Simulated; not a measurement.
# Zn2Pd: what a guessed cell relaxes into, part 2 of 2

The task: take a trial cell of Zn2Pd to zero force and stress.

DFT PBE, scalar-relativistic, plane waves, PAW. The steps go on from the part before.

## 4. Spin check on a coarse mesh

Contents of input.yaml:

```yaml
crystal:
  lattice:
    - [0.0, 2.9834555288, 2.9834555288]
    - [2.9834555288, 0.0, 2.9834555288]
    - [2.9834555288, 2.9834555288, 0.0]
  atoms:
    - { symbol: Zn, position: [0.25, 0.25, 0.25] }
    - { symbol: Zn, position: [0.75, 0.75, 0.75] }
    - { symbol: Pd, position: [0.0, 0.0, 0.0], spin: 1.0 }
basis:
  ecutwfc: 420
kpoints:
  mp_grid: { grid: [6, 6, 6] }
hamiltonian:
  xc: pbe
scf:
  occupations: { method: gaussian, width: 0.1 }
  lower_state_search: "off"
output:
  forces: true
  stress: true
  eigenvalues: true
  populations: true
magnetization:
  spin_polarized: true
```

Run with:

```
$ dft run input.yaml --threads 1 --pin off --max-ram 2048MiB --backend cpu --events-out ev --progress --plain --runs-dir out
```

What it wrote (excerpt; [...] marks lines left out):

```text
[...]
SCF converged after 16 iterations
Magnetization: -0.0000 μB (21.0000 up, 21.0000 down)
Absolute magnetization: 0.0000 μB (∫|ρ↑−ρ↓|, with the PAW one-centre terms)
Spin contamination: 0.0000 ħ² per cell (⟨S²⟩ above its minimum at these occupations)
Per-site moments (μB) at R_I (Å): [(-3.892554183787295e-6, 1.0657961650882988), (-3.892554183817222e-6, 1.0657961650882986), (-8.454436506722827e-6, 1.0657961650882986)]
Free energy (F): -13611.564937 eV
[...]
E sigma→0 (E₀):  -13611.555212 eV
Entropy (-TS):   -0.019450 eV (-6.483 meV/atom)
Fermi energy:    10.989628 eV
[...]
--- Forces (eV/Å), atoms counted from 1 ---
  atom   1  Zn     0.00000000    -0.00000000     0.00000000
  atom   2  Zn    -0.00000000    -0.00000000    -0.00000000
  atom   3  Pd    -0.00000000     0.00000000     0.00000000
[...]
--- Stress (GPa, compression-positive) ---
        0.035403      -0.000000       0.000000
        0.000000       0.035403      -0.000000
       -0.000000       0.000000       0.035403
  P = ⅓ Tr σ = 0.0354 GPa (0.354 kbar)
--- Band table (eV; the first three rows and the last of 32) ---
  k-point 0 ↑: bands = ["-73.5052", "-39.2498", "-39.2498", "-39.2498", "2.8079", "3.7762", "3.7762", "4.0227", "4.0227", "4.0227", "4.3780", "4.3780", "4.3780", "4.6822", "4.6822", "7.4794", "7.4794", "7.4794", "8.5736", "8.5736", "15.0882", "17.2076", "17.2076", "17.2076", "18.2400", "18.2400"]
[...]
--- Löwdin populations: 3 sites ---
  site symbol       q [e]    m [muB]
     0     Zn     11.4914    -0.0000
     1     Zn     11.4914    -0.0000
     2     Pd     17.6519    -0.0000
  spilling = 0.032508 (of n_electrons = 42.000000)
```

Run time: 3.8 s. Hardware: 1 thread of Arm Neoverse V2, shared host; peak memory 0.32 GiB.

Per atom:

```csv
atom,Löwdin electrons
Zn1,11.49
Zn2,11.49
Pd3,17.65
```

The Löwdin counts miss 1.37 of the 42 electrons, which the atomic orbitals do not span, so they are no charges.

The same cell is solved with trial moments on Pd. The largest site moment that stays is 0.00 μB and the cell's total 0.00 μB. The workflow keeps spin only above 0.25 μB on a site, so the next run goes without spin.

## 5. Relaxation on the finer mesh

The end of the coarse run is made exact in the group found at a tolerance of 0.06 Å and reduced to its primitive cell.

Contents of input.yaml:

```yaml
crystal:
  lattice:
    - [0.0, 2.9834555288, 2.9834555288]
    - [2.9834555288, 0.0, 2.9834555288]
    - [2.9834555288, 2.9834555288, 0.0]
  atoms:
    - { symbol: Zn, position: [0.25, 0.25, 0.25] }
    - { symbol: Zn, position: [0.75, 0.75, 0.75] }
    - { symbol: Pd, position: [0.0, 0.0, 0.0] }
basis:
  ecutwfc: 420
kpoints:
  mp_grid: { grid: [14, 14, 14] }
hamiltonian:
  xc: pbe
scf:
  occupations: { method: gaussian, width: 0.1 }
output:
  forces: true
  stress: true
  eigenvalues: true
relax:
  adjacent_minimum: "off"
  f_tol: 0.01
  max_steps: 80
  cell: { stress_tol: 0.05 }
```

Run with:

```
$ dft run input.yaml --threads 1 --pin off --max-ram 2048MiB --backend cpu --events-out ev --progress --plain --runs-dir out
```

What it wrote (excerpt; [...] marks lines left out):

```text
Warning: RAYON_NUM_THREADS=1 ignored (pool sized by the plan → 1); use --threads N
[...]
[... 4 set-up lines as earlier in the session ...]
[...]
Crystal: 3 atoms, lattice volume = 53.112 Å³
Basis set: ecut = 420 eV, 1037 PW (Γ), exchange–correlation on 60×60×60 points (8 copies of the dense FFT grid, shifted against one another)
Bands: 26, of which v1, the nominal top of the filled ones, is band 21 counted from 1 (20 counted from 0)
[... 1 set-up line as earlier in the session ...]
Space group: Fm-3m (ITA 225), of the structure as read, at distance tolerance 3.8e-5 Å
k-points: 104 of 2744
[...]
SCF iter   1: F=—  HF=-13611.630727 eV  |F-HF|=—  |Δ(HF+E_count)|=         —  Δρ=3.22e-3  dr2=6.89e-3  ethr=1.77e-3  ⟨swp⟩=5.4  Hψ=11202  notcnv=0
[...]
  atom   3  Pd    -0.00000000     0.00000000     0.00000000
[...]
--- Stress (GPa, compression-positive) ---
       -0.005833       0.000000       0.000000
        0.000000      -0.005833       0.000000
        0.000000       0.000000      -0.005833
  P = ⅓ Tr σ = -0.0058 GPa (-0.058 kbar)
--- Band table (eV; the first three rows and the last of 104) ---
[... band rows left out ...]
[...]
--- Relaxed structure (2 steps of the walk, 2 accepted, 1 SCFs on fresh bases) ---
  F+E_penalty+E_count = -13611.63061186 eV   max|allowed force component| = 6.785e-17 eV/Å   (the final SCF, on the basis selected at the relaxed cell)
  cell:  # Å, volume = 53.0654 Å³
    - [-6.369215041119487e-36, 2.982591018569704, 2.982591018569704]
    - [2.982591018569704, 2.3884556404198075e-35, 2.982591018569704]
    - [2.982591018569704, 2.982591018569704, -3.343837896587731e-35]
  atoms:
    - { symbol: Zn, position: [0.25, 0.25, 0.25] }
    - { symbol: Zn, position: [0.7499999999999999, 0.7499999999999999, 0.7499999999999999] }
    - { symbol: Pd, position: [-1.0927052992111213e-36, 3.3341520668236774e-36, 4.7350562965815244e-36] }
```

It took 17 s on 1 thread of Arm Neoverse V2, shared host; peak memory 0.41 GiB.

Relaxation path:

| step | energy from step 1 (eV/cell) | largest force component (eV/Å) | pressure (GPa) | volume (Å³) |
| --- | --- | --- | --- | --- |
| 1 | 0.0000 | 0.0000 | -0.08 | 53.11 |
| 2 | 0.0000 | 0.0000 | -0.01 | 53.07 |
| 3 | 0.0000 | 0.0000 | -0.01 | 53.07 |

Step 1 is the start. Step 3 repeats the geometry before it on a plane-wave basis chosen anew for that cell, so its energy need not be comparable with the rows above.

Lengths and angles in the start's conventional setting:

|  | before | after | change |
| --- | --- | --- | --- |
| a (Å) | 5.967 | 5.965 | 0.0 % |
| b (Å) | 5.967 | 5.965 | 0.0 % |
| c (Å) | 5.967 | 5.965 | 0.0 % |
| volume (Å³/atom) | 17.70 | 17.69 | -0.1 % |
| shortest distance (Å) | 2.584 | 2.583 | 0.0 % |
| space group (0.01 Å) | Fm-3m | Fm-3m | same |

Forces and stress were held to the start's 48 operations: a distortion of lower symmetry was not tested.

## 6. Results

This closing draws on all 2 parts. Changes of volume or cell count from the first structure of part 1.

```
                              quantity                                                                      value
symmetry at the end (tolerance 0.05 Å)                                                space group Fm-3m (No. 225)
                     conventional cell  a = 5.965 Å, b = 5.965 Å, c = 5.965 Å, α = 90.00°, β = 90.00°, γ = 90.00°
                                volume                                                              17.69 Å³/atom
              energy over the elements                                                              -0.24 eV/atom
                       gap on the mesh                                                               none (metal)
```

The space group Fm-3m (No. 225) is kept, and the volume per atom grows by 4.8 % from the first guess. A negative formation energy is needed for stability but isn't enough; other structures and compounds were not set against it here. No finished test with a distortion of lower symmetry is shown, so the end may be a saddle point. Other magnetic orders were not searched.
